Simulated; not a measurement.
# Pa: a line through a two-coordinate scan

One line of a two-coordinate grid on Pa (I4/mmm, No. 139; 1 atom in the cell): volume per atom is varied, at c/a of the conventional cell = 0.811.

Computed with an electronic-structure code (DFT PBE, scalar-relativistic, plane waves, PAW, unless a step's input says otherwise).

74 further runs of the same task are left out: 1 that didn't finish, 73 set aside as unsound or not needed.

### Step 1. The structure to begin with

It takes space group I4/mmm (No. 139, tetragonal). Conventional cell: a = 3.935 Å, b = 3.935 Å, c = 3.193 Å, α = 90.00°, β = 90.00°, γ = 90.00°. Around Pa (site symmetry 4/mmm) lie 10 Pa at 3.19 to 3.21 Å.

Structure file:

```cif
data_structure
_symmetry_space_group_name_H-M 'P 1'
_symmetry_Int_Tables_number 1
_cell_length_a 3.2076
_cell_length_b 3.2076
_cell_length_c 3.2076
_cell_angle_alpha 104.339
_cell_angle_beta 104.339
_cell_angle_gamma 120.310
_cell_volume 24.71
loop_
_atom_site_label
_atom_site_type_symbol
_atom_site_fract_x
_atom_site_fract_y
_atom_site_fract_z
_atom_site_occupancy
Pa1 Pa 0.00000 0.00000 0.00000 1
```

It is the result of an earlier relaxation at this level (volume 24.71 Å³/atom; gap on the mesh: none (metal)).

### Step 2. The scan

The energy is mapped over volume and the cell's shape.

First coordinate, volume per atom: 11 values from 23.71 to 28.70 Å³. Second coordinate, c/a of the conventional cell: 11 values from 0.749 to 0.879.

Nothing else is relaxed (symmetry fixes all fractional coordinates). Energies count from the relaxed crystal. Points are written as (first, second).

### Step 3. Point (23.71 Å³, 0.811)

input.yaml

```yaml
crystal:
  lattice:
    - [-1.9404846623, 1.9404846623, 1.5745001592]
    - [1.9404846623, -1.9404846623, 1.5745001592]
    - [1.9404846623, 1.9404846623, -1.5745001592]
  atoms:
    - { symbol: Pa, position: [0.0, 0.0, 0.0] }
basis:
  ecutwfc: 420
kpoints:
  mp_grid: { grid: [20, 20, 20] }
hamiltonian:
  xc: pbe
scf:
  occupations: { method: gaussian, width: 0.15 }
output:
  forces: true
  stress: true
  eigenvalues: true
```

Run with:

```
dft run input.yaml --threads 2 --pin off --max-ram 5120MiB --backend cpu --events-out ev --progress --plain --runs-dir out
```

Log, cut to the lines that bear on the results:

```text
Warning: RAYON_NUM_THREADS=2 ignored (pool sized by the plan → 2); use --threads N
band count auto-derived: 16 (N_el = 13.0; filled up to band 7; 11 by the electrons, moments and atoms)
[...]
Pseudopotentials: kind: paw
Pseudopotential: Pa, paw, valence charge 13, recommended cutoff 420 eV (normal), Pa.paw
Functional definition: PBE
[...]
Crystal: 1 atoms, lattice volume = 23.715 Å³
Basis set: ecut = 420 eV, 449 PW (Γ), exchange–correlation on 48×48×48 points (8 copies of the dense FFT grid, shifted against one another)
Bands: 16, of which v1, the nominal top of the filled ones, is band 7 counted from 1 (6 counted from 0)
Symmetry: 16 space group operations
Space group: I4/mmm (ITA 139), of the structure as read, at distance tolerance 2.9e-5 Å
k-points: 641 of 8000
[...]
SCF iter   1: F=—  HF=-13647.807317 eV  |F-HF|=—  |Δ(HF+E_count)|=         —  Δρ=1.24e-2  dr2=1.67e-2  ethr=1.77e-3  ⟨swp⟩=5.4  Hψ=57370  notcnv=0
[...]
SCF iter   6: F=-13647.810769 eV  HF=-13647.810769 eV  |F-HF|=6.84e-10  |Δ(HF+E_count)|=   2.68e-8  Δρ=2.61e-6  dr2=5.12e-10  ethr=7.69e-10  ⟨swp⟩=8.0  Hψ=45243  notcnv=0
[...]
SCF converged after 6 iterations
Free energy (F): -13647.810769 eV
[...]
E sigma→0 (E₀):  -13647.797234 eV
Entropy (-TS):   -0.027071 eV (-27.071 meV/atom)
Fermi energy:    21.175369 eV
[...]
--- Forces (eV/Å), atoms counted from 1 ---
  atom   1  Pa     0.00000000     0.00000000    -0.00000000
[...]
--- Stress (GPa, compression-positive) ---
        4.402171       0.000000       0.000000
        0.000000       4.402171       0.000000
       -0.000000      -0.000000       4.543524
  P = ⅓ Tr σ = 4.4493 GPa (44.493 kbar)
--- Band table (eV; the first three rows and the last of 641) ---
  k-point 0: bands = ["-20.7211", "4.8445", "4.8445", "5.4353", "16.6677", "20.7319", "20.7319", "20.8716", "21.8512", "23.1625", "23.1625", "23.8342", "24.2458", "24.2860", "24.6831", "24.6831"]
[...]
```

It took 4.5 s on 2 threads of Arm Neoverse V2, shared host; peak memory 0.49 GiB.

That is 14 meV/atom from the zero.

### Step 4. Grid point (24.21 Å³, 0.811)

input.yaml

```yaml
crystal:
  lattice:
    - [-1.9540005611, 1.9540005611, 1.5854668961]
    - [1.9540005611, -1.9540005611, 1.5854668961]
    - [1.9540005611, 1.9540005611, -1.5854668961]
  atoms:
    - { symbol: Pa, position: [0.0, 0.0, 0.0] }
basis:
  ecutwfc: 420
kpoints:
  mp_grid: { grid: [20, 20, 20] }
hamiltonian:
  xc: pbe
scf:
  occupations: { method: gaussian, width: 0.15 }
output:
  forces: true
  stress: true
  eigenvalues: true
  write_density: true
  write_potential: true
  elf: true
  volumetric_format: npy
```

Run with:

```
dft run input.yaml --threads 2 --pin off --max-ram 5120MiB --backend cpu --events-out ev --progress --plain --runs-dir out
```

Log, cut to the lines that bear on the results:

```text
Warning: RAYON_NUM_THREADS=2 ignored (pool sized by the plan → 2); use --threads N
band count auto-derived: 16 (N_el = 13.0; filled up to band 7; 11 by the electrons, moments and atoms)
[...]
[... 3 set-up lines as earlier in the session ...]
[...]
Crystal: 1 atoms, lattice volume = 24.214 Å³
Basis set: ecut = 420 eV, 481 PW (Γ), exchange–correlation on 48×48×48 points (8 copies of the dense FFT grid, shifted against one another)
Bands: 16, of which v1, the nominal top of the filled ones, is band 7 counted from 1 (6 counted from 0)
[... 2 set-up lines as earlier in the session ...]
k-points: 641 of 8000
[...]
SCF iter   1: F=—  HF=-13647.816341 eV  |F-HF|=—  |Δ(HF+E_count)|=         —  Δρ=1.17e-2  dr2=1.31e-2  ethr=1.77e-3  ⟨swp⟩=5.4  Hψ=57115  notcnv=0
[...]
SCF iter   6: F=-13647.821053 eV  HF=-13647.821053 eV  |F-HF|=4.22e-10  |Δ(HF+E_count)|=   1.06e-8  Δρ=2.04e-6  dr2=3.16e-10  ethr=6.43e-10  ⟨swp⟩=9.7  Hψ=56505  notcnv=0
[...]
SCF converged after 6 iterations
Free energy (F): -13647.821053 eV
[...]
E sigma→0 (E₀):  -13647.807392 eV
Entropy (-TS):   -0.027323 eV (-27.323 meV/atom)
Fermi energy:    20.714423 eV
[...]
--- Forces (eV/Å), atoms counted from 1 ---
  atom   1  Pa     0.00000000     0.00000000     0.00000000
[...]
--- Stress (GPa, compression-positive) ---
        2.154358       0.000000       0.000000
        0.000000       2.154358       0.000000
        0.000000      -0.000000       2.263221
  P = ⅓ Tr σ = 2.1906 GPa (21.906 kbar)
--- Band table (eV; the first three rows and the last of 641) ---
  k-point 0: bands = ["-21.1791", "4.2788", "4.2788", "4.8447", "16.1628", "20.3046", "20.3046", "20.4345", "21.3836", "22.6353", "22.6353", "23.3435", "23.6860", "23.7206", "24.1643", "24.1643"]
[...]
```

It took 6.2 s on 2 threads of Arm Neoverse V2, shared host; peak memory 0.51 GiB.

Axes a, b and c in the maps are those of this run's conventional cell (a, b, c = 3.908, 3.908, 3.171 Å).

Density in a lattice plane of the grid's cell (edges 3.91 and 3.17 Å, at 0.000 of the third edge), which holds Pa.

Ten even steps from '0' (0.15 e/Å³) to '9' (2.20 e/Å³):
```
998875310000000001357889
888865210000000001256888
888753210000000001235788
665432100000000000123456
333211000000000000011233
111100000000000000000111
000000000000000000000000
000000000000000000000000
000000000000000000000000
111100000000000000000111
333211000000000000011233
665432100000000000123456
888753210000000001235788
888865210000000001256888
998875310000000001357889
999876320000000002367899
```
Columns run along the first of these edges and rows up along the second, over one cell in 24 and 16 even steps from the bottom left corner. Atoms in the plane (fractional): Pa at (0.00, 0.00).

ELF in the same plane.

Values, 10 rows by 12 columns:
```
0.09 0.35 0.67 0.58 0.27 0.26 0.35 0.26 0.27 0.58 0.67 0.35
0.53 0.69 0.70 0.44 0.23 0.27 0.34 0.27 0.23 0.44 0.70 0.69
0.54 0.59 0.51 0.33 0.28 0.31 0.34 0.31 0.28 0.33 0.51 0.59
0.25 0.29 0.34 0.38 0.39 0.37 0.35 0.37 0.39 0.38 0.34 0.29
0.15 0.20 0.33 0.45 0.46 0.39 0.35 0.39 0.46 0.45 0.33 0.20
0.25 0.29 0.34 0.38 0.39 0.37 0.35 0.37 0.39 0.38 0.34 0.29
0.54 0.59 0.51 0.33 0.28 0.31 0.34 0.31 0.28 0.33 0.51 0.59
0.53 0.69 0.70 0.44 0.23 0.27 0.34 0.27 0.23 0.44 0.70 0.69
0.09 0.35 0.67 0.58 0.27 0.26 0.35 0.26 0.27 0.58 0.67 0.35
0.03 0.12 0.61 0.64 0.30 0.26 0.35 0.26 0.30 0.64 0.61 0.12
```
Columns run along the first of these edges and rows up along the second, over one cell in 12 and 10 even steps from the bottom left corner. Atoms in the plane (fractional): Pa at (0.00, 0.00).

Both are smooth fields of the valence electrons: close to the nuclei they are not physical.

The highest ELF values outside the cores: 0.47 between the atoms, 2.0 Å from Pa.

On the map this point reads 3.6 meV/atom.

### Step 5. Changing settings: ecutwfc 700 eV

Changes to input.yaml since step 4:

```diff
@@ -8,3 +8,3 @@
 basis:
-  ecutwfc: 420
+  ecutwfc: "700 eV"
 kpoints:
@@ -17,7 +17,3 @@
   forces: true
+  eigenvalues: true
   stress: true
-  eigenvalues: true
-  write_density: true
-  write_potential: true
-  elf: true
-  volumetric_format: npy
```

Run with:

```
dft run input.yaml --threads 2 --pin off --max-ram 5120MiB --backend cpu --events-out ev --progress --plain --runs-dir out
```

Log, cut to the lines that bear on the results:

```text
Warning: RAYON_NUM_THREADS=2 ignored (pool sized by the plan → 2); use --threads N
band count auto-derived: 16 (N_el = 13.0; filled up to band 7; 11 by the electrons, moments and atoms)
[...]
[... 3 set-up lines as earlier in the session ...]
[...]
Crystal: 1 atoms, lattice volume = 24.214 Å³
Basis set: ecut = 700 eV, 1003 PW (Γ), exchange–correlation on 60×60×60 points (8 copies of the dense FFT grid, shifted against one another)
Bands: 16, of which v1, the nominal top of the filled ones, is band 7 counted from 1 (6 counted from 0)
[... 2 set-up lines as earlier in the session ...]
k-points: 641 of 8000
[...]
SCF iter   1: F=—  HF=-13647.817996 eV  |F-HF|=—  |Δ(HF+E_count)|=         —  Δρ=1.18e-2  dr2=1.31e-2  ethr=1.77e-3  ⟨swp⟩=5.4  Hψ=57820  notcnv=0
[...]
SCF iter   6: F=-13647.822537 eV  HF=-13647.822537 eV  |F-HF|=4.29e-10  |Δ(HF+E_count)|=   1.40e-8  Δρ=2.28e-6  dr2=4.15e-10  ethr=7.36e-10  ⟨swp⟩=6.7  Hψ=42578  notcnv=0
[...]
SCF converged after 6 iterations
Free energy (F): -13647.822537 eV
[...]
E sigma→0 (E₀):  -13647.808873 eV
Entropy (-TS):   -0.027327 eV (-27.327 meV/atom)
Fermi energy:    20.713659 eV
[...]
--- Forces (eV/Å), atoms counted from 1 ---
  atom   1  Pa     0.00000000     0.00000000     0.00000000
[...]
--- Stress (GPa, compression-positive) ---
        2.133602       0.000000       0.000000
        0.000000       2.133602      -0.000000
       -0.000000       0.000000       2.235680
  P = ⅓ Tr σ = 2.1676 GPa (21.676 kbar)
--- Band table (eV; the first three rows and the last of 641) ---
  k-point 0: bands = ["-21.1796", "4.2786", "4.2786", "4.8445", "16.1622", "20.3035", "20.3035", "20.4344", "21.3827", "22.6346", "22.6346", "23.3434", "23.6852", "23.7198", "24.1642", "24.1642"]
[...]
```

Wall time 8.8 s (2 threads of Arm Neoverse V2, shared host); peak memory 0.69 GiB.

| run | ending | energy change | pressure (GPa) | gap (eV) | force (eV/Å) | cycles | time |
| --- | --- | --- | --- | --- | --- | --- | --- |
| step 4 | converged | 0 | 2.2 | 0.00 | 0.00 | 6 | 6.2 s |
| variant | converged | -1.5 meV/atom | 2.2 | 0.00 | 0.00 | 6 | 8.8 s |

Changing the cutoff moves the energy by -1.5 meV/atom. More plane waves (700 against 420 eV) lower the energy, so the reference carries about that much basis error.

### Step 6. Grid point (25.21 Å³, 0.811)

input.yaml

```yaml
crystal:
  lattice:
    - [-1.9804590285, 1.9804590285, 1.6069351725]
    - [1.9804590285, -1.9804590285, 1.6069351725]
    - [1.9804590285, 1.9804590285, -1.6069351725]
  atoms:
    - { symbol: Pa, position: [0.0, 0.0, 0.0] }
basis:
  ecutwfc: 420
kpoints:
  mp_grid: { grid: [20, 20, 20] }
hamiltonian:
  xc: pbe
scf:
  occupations: { method: gaussian, width: 0.15 }
output:
  forces: true
  stress: true
  eigenvalues: true
```

Run with:

```
dft run input.yaml --threads 2 --pin off --max-ram 5120MiB --backend cpu --events-out ev --progress --plain --runs-dir out
```

Log, cut to the lines that bear on the results:

```text
Warning: RAYON_NUM_THREADS=2 ignored (pool sized by the plan → 2); use --threads N
band count auto-derived: 16 (N_el = 13.0; filled up to band 7; 11 by the electrons, moments and atoms)
[...]
[... 3 set-up lines as earlier in the session ...]
[...]
Crystal: 1 atoms, lattice volume = 25.211 Å³
Basis set: ecut = 420 eV, 513 PW (Γ), exchange–correlation on 48×48×48 points (8 copies of the dense FFT grid, shifted against one another)
Bands: 16, of which v1, the nominal top of the filled ones, is band 7 counted from 1 (6 counted from 0)
[... 2 set-up lines as earlier in the session ...]
k-points: 641 of 8000
[...]
SCF iter   1: F=—  HF=-13647.815845 eV  |F-HF|=—  |Δ(HF+E_count)|=         —  Δρ=1.09e-2  dr2=9.03e-3  ethr=1.77e-3  ⟨swp⟩=5.5  Hψ=56565  notcnv=0
[...]
SCF iter   6: F=-13647.822162 eV  HF=-13647.822162 eV  |F-HF|=7.28e-12  |Δ(HF+E_count)|=   1.54e-8  Δρ=2.79e-6  dr2=1.02e-9  ethr=6.43e-10  ⟨swp⟩=6.0  Hψ=40887  notcnv=0
[...]
SCF converged after 6 iterations
Free energy (F): -13647.822162 eV
[...]
E sigma→0 (E₀):  -13647.808119 eV
Entropy (-TS):   -0.028084 eV (-28.084 meV/atom)
Fermi energy:    19.843412 eV
[...]
--- Forces (eV/Å), atoms counted from 1 ---
  atom   1  Pa    -0.00000000    -0.00000000    -0.00000000
[...]
--- Stress (GPa, compression-positive) ---
       -1.705515       0.000000       0.000000
        0.000000      -1.705515      -0.000000
        0.000000      -0.000000      -1.708019
  P = ⅓ Tr σ = -1.7063 GPa (-17.063 kbar)
--- Band table (eV; the first three rows and the last of 641) ---
  k-point 0: bands = ["-22.0526", "3.2132", "3.2132", "3.7345", "15.2240", "19.4939", "19.4939", "19.6098", "20.4976", "21.6408", "21.6408", "22.4170", "22.6313", "22.6558", "23.1855", "23.1855"]
[...]
```

Run time: 4.7 s. Hardware: 2 threads of Arm Neoverse V2, shared host; peak memory 0.5 GiB.

That is 2.5 meV/atom from the zero.

### Step 7. Point (25.71 Å³, 0.811)

input.yaml

```yaml
crystal:
  lattice:
    - [-1.9934401306, 1.9934401306, 1.617467978]
    - [1.9934401306, -1.9934401306, 1.617467978]
    - [1.9934401306, 1.9934401306, -1.617467978]
  atoms:
    - { symbol: Pa, position: [0.0, 0.0, 0.0] }
basis:
  ecutwfc: 420
kpoints:
  mp_grid: { grid: [20, 20, 20] }
hamiltonian:
  xc: pbe
scf:
  occupations: { method: gaussian, width: 0.15 }
output:
  forces: true
  stress: true
  eigenvalues: true
  write_density: true
  write_potential: true
  elf: true
  volumetric_format: npy
```

Run with:

```
dft run input.yaml --threads 2 --pin off --max-ram 5120MiB --backend cpu --events-out ev --progress --plain --runs-dir out
```

Log, cut to the lines that bear on the results:

```text
Warning: RAYON_NUM_THREADS=2 ignored (pool sized by the plan → 2); use --threads N
band count auto-derived: 16 (N_el = 13.0; filled up to band 7; 11 by the electrons, moments and atoms)
[...]
[... 3 set-up lines as earlier in the session ...]
[...]
Crystal: 1 atoms, lattice volume = 25.710 Å³
Basis set: ecut = 420 eV, 529 PW (Γ), exchange–correlation on 48×48×48 points (8 copies of the dense FFT grid, shifted against one another)
Bands: 16, of which v1, the nominal top of the filled ones, is band 7 counted from 1 (6 counted from 0)
[... 1 set-up line as earlier in the session ...]
Space group: I4/mmm (ITA 139), of the structure as read, at distance tolerance 3.0e-5 Å
k-points: 641 of 8000
[...]
SCF iter   1: F=—  HF=-13647.807352 eV  |F-HF|=—  |Δ(HF+E_count)|=         —  Δρ=1.07e-2  dr2=7.98e-3  ethr=1.77e-3  ⟨swp⟩=5.5  Hψ=56471  notcnv=0
[...]
SCF iter   6: F=-13647.814193 eV  HF=-13647.814193 eV  |F-HF|=1.20e-10  |Δ(HF+E_count)|=   3.42e-8  Δρ=5.00e-6  dr2=3.27e-9  ethr=6.44e-10  ⟨swp⟩=9.7  Hψ=54905  notcnv=0
[...]
SCF converged after 6 iterations
Free energy (F): -13647.814193 eV
[...]
E sigma→0 (E₀):  -13647.799897 eV
Entropy (-TS):   -0.028592 eV (-28.592 meV/atom)
Fermi energy:    19.430523 eV
[...]
--- Forces (eV/Å), atoms counted from 1 ---
  atom   1  Pa     0.00000000     0.00000000     0.00000000
[...]
--- Stress (GPa, compression-positive) ---
       -3.360159       0.000000      -0.000000
        0.000000      -3.360159      -0.000000
        0.000000       0.000000      -3.429496
  P = ⅓ Tr σ = -3.3833 GPa (-33.833 kbar)
--- Band table (eV; the first three rows and the last of 641) ---
  k-point 0: bands = ["-22.4700", "2.7098", "2.7098", "3.2110", "14.7859", "19.1081", "19.1081", "19.2195", "20.0766", "21.1704", "21.1704", "21.9783", "22.1330", "22.1529", "22.7223", "22.7223"]
[...]
```

Run time: 6.3 s. Hardware: 2 threads of Arm Neoverse V2, shared host; peak memory 0.52 GiB.

The maps below are laid out on this run's own conventional cell (a, b, c = 3.987, 3.987, 3.235 Å).

Density in a lattice plane of the grid's cell (edges 3.99 and 3.23 Å, at 0.000 of the third edge), which holds Pa.

Ten even steps from '0' (0.14 e/Å³) to '9' (2.19 e/Å³):
```
998875310000000001357889
888864210000000001246888
888653100000000000135688
665432100000000000123456
332211000000000000011223
111100000000000000000111
000000000000000000000000
000000000000000000000000
000000000000000000000000
111100000000000000000111
332211000000000000011223
665432100000000000123456
888653100000000000135688
888864210000000001246888
998875310000000001357889
999876310000000001367899
```
Columns run along the first of these edges and rows up along the second, over one cell in 24 and 16 even steps from the bottom left corner. Atoms in the plane (fractional): Pa at (0.00, 0.00).

ELF in the same plane.

Values, 10 rows by 12 columns:
```
0.11 0.37 0.68 0.56 0.25 0.26 0.35 0.26 0.25 0.56 0.68 0.37
0.54 0.70 0.70 0.41 0.22 0.27 0.34 0.27 0.22 0.41 0.70 0.70
0.53 0.57 0.49 0.31 0.28 0.32 0.34 0.32 0.28 0.31 0.49 0.58
0.24 0.27 0.33 0.38 0.40 0.37 0.35 0.37 0.40 0.38 0.33 0.27
0.15 0.20 0.34 0.46 0.47 0.40 0.36 0.40 0.47 0.46 0.34 0.20
0.24 0.27 0.33 0.38 0.40 0.37 0.35 0.37 0.40 0.38 0.33 0.27
0.53 0.58 0.49 0.31 0.28 0.32 0.34 0.32 0.28 0.31 0.49 0.57
0.54 0.70 0.70 0.41 0.22 0.27 0.34 0.27 0.22 0.41 0.70 0.70
0.11 0.37 0.68 0.56 0.25 0.26 0.35 0.26 0.25 0.56 0.68 0.37
0.02 0.13 0.63 0.63 0.28 0.26 0.36 0.26 0.28 0.63 0.63 0.13
```
Columns run along the first of these edges and rows up along the second, over one cell in 12 and 10 even steps from the bottom left corner. Atoms in the plane (fractional): Pa at (0.00, 0.00).

Both are smooth fields of the valence electrons: close to the nuclei they are not physical.

Outside the cores ELF peaks at 0.48 between the atoms, 2.0 Å from Pa.

That is 10 meV/atom from the zero.

### Step 8. The run at (26.21 Å³, 0.811)

input.yaml

```yaml
crystal:
  lattice:
    - [-2.0062543359, 2.0062543359, 1.6278653641]
    - [2.0062543359, -2.0062543359, 1.6278653641]
    - [2.0062543359, 2.0062543359, -1.6278653641]
  atoms:
    - { symbol: Pa, position: [0.0, 0.0, 0.0] }
basis:
  ecutwfc: 420
kpoints:
  mp_grid: { grid: [20, 20, 20] }
hamiltonian:
  xc: pbe
scf:
  occupations: { method: gaussian, width: 0.15 }
output:
  forces: true
  stress: true
  eigenvalues: true
```

Run with:

```
dft run input.yaml --threads 2 --pin off --max-ram 5120MiB --backend cpu --events-out ev --progress --plain --runs-dir out
```

Log, cut to the lines that bear on the results:

```text
Warning: RAYON_NUM_THREADS=2 ignored (pool sized by the plan → 2); use --threads N
band count auto-derived: 16 (N_el = 13.0; filled up to band 7; 11 by the electrons, moments and atoms)
[...]
[... 3 set-up lines as earlier in the session ...]
[...]
Crystal: 1 atoms, lattice volume = 26.209 Å³
Basis set: ecut = 420 eV, 529 PW (Γ), exchange–correlation on 48×48×48 points (8 copies of the dense FFT grid, shifted against one another)
Bands: 16, of which v1, the nominal top of the filled ones, is band 7 counted from 1 (6 counted from 0)
[... 2 set-up lines as earlier in the session ...]
k-points: 641 of 8000
[...]
SCF iter   1: F=—  HF=-13647.793990 eV  |F-HF|=—  |Δ(HF+E_count)|=         —  Δρ=1.06e-2  dr2=7.35e-3  ethr=1.77e-3  ⟨swp⟩=5.5  Hψ=56057  notcnv=0
[...]
SCF iter   6: F=-13647.801254 eV  HF=-13647.801254 eV  |F-HF|=3.48e-9  |Δ(HF+E_count)|=   5.33e-8  Δρ=5.96e-6  dr2=3.55e-9  ethr=3.87e-10  ⟨swp⟩=5.9  Hψ=40103  notcnv=0
[...]
SCF converged after 6 iterations
Free energy (F): -13647.801254 eV
[...]
E sigma→0 (E₀):  -13647.786679 eV
Entropy (-TS):   -0.029151 eV (-29.151 meV/atom)
Fermi energy:    19.031875 eV
[...]
--- Forces (eV/Å), atoms counted from 1 ---
  atom   1  Pa    -0.00000000    -0.00000000    -0.00000000
[...]
--- Stress (GPa, compression-positive) ---
       -4.853008       0.000000       0.000000
        0.000000      -4.853008      -0.000000
        0.000000      -0.000000      -4.991640
  P = ⅓ Tr σ = -4.8992 GPa (-48.992 kbar)
--- Band table (eV; the first three rows and the last of 641) ---
  k-point 0: bands = ["-22.8750", "2.2248", "2.2248", "2.7075", "14.3674", "18.7348", "18.7348", "18.8430", "19.6698", "20.7169", "20.7169", "21.5551", "21.6531", "21.6686", "22.2756", "22.2756"]
[...]
```

Wall time 4.7 s (2 threads of Arm Neoverse V2, shared host); peak memory 0.51 GiB.

That is 23 meV/atom from the zero.

### Step 9. The run at (26.71 Å³, 0.811)

input.yaml

```yaml
crystal:
  lattice:
    - [-2.0189069074, 2.0189069074, 1.6381316013]
    - [2.0189069074, -2.0189069074, 1.6381316013]
    - [2.0189069074, 2.0189069074, -1.6381316013]
  atoms:
    - { symbol: Pa, position: [0.0, 0.0, 0.0] }
basis:
  ecutwfc: 420
kpoints:
  mp_grid: { grid: [20, 20, 20] }
hamiltonian:
  xc: pbe
scf:
  occupations: { method: gaussian, width: 0.15 }
output:
  forces: true
  stress: true
  eigenvalues: true
```

Run with:

```
dft run input.yaml --threads 2 --pin off --max-ram 5120MiB --backend cpu --events-out ev --progress --plain --runs-dir out
```

Log, cut to the lines that bear on the results:

```text
[...]
SCF converged after 6 iterations
Free energy (F): -13647.783825 eV
[...]
E sigma→0 (E₀):  -13647.768960 eV
Entropy (-TS):   -0.029730 eV (-29.730 meV/atom)
Fermi energy:    18.646748 eV
[...]
--- Forces (eV/Å), atoms counted from 1 ---
  atom   1  Pa     0.00000000    -0.00000000    -0.00000000
[...]
--- Stress (GPa, compression-positive) ---
       -6.200216       0.000000       0.000000
        0.000000      -6.200216      -0.000000
        0.000000      -0.000000      -6.408434
  P = ⅓ Tr σ = -6.2696 GPa (-62.696 kbar)
--- Band table (eV; the first three rows and the last of 641) ---
  k-point 0: bands = ["-23.2681", "1.7573", "1.7573", "2.2228", "13.9670", "18.3735", "18.3735", "18.4797", "19.2762", "20.2793", "20.2793", "21.1467", "21.1906", "21.2018", "21.8446", "21.8446"]
[...]
```

Wall time 4.7 s (2 threads of Arm Neoverse V2, shared host); peak memory 0.52 GiB.

Energy on the map's scale: 41 meV/atom.

[end of part 1 of 2]
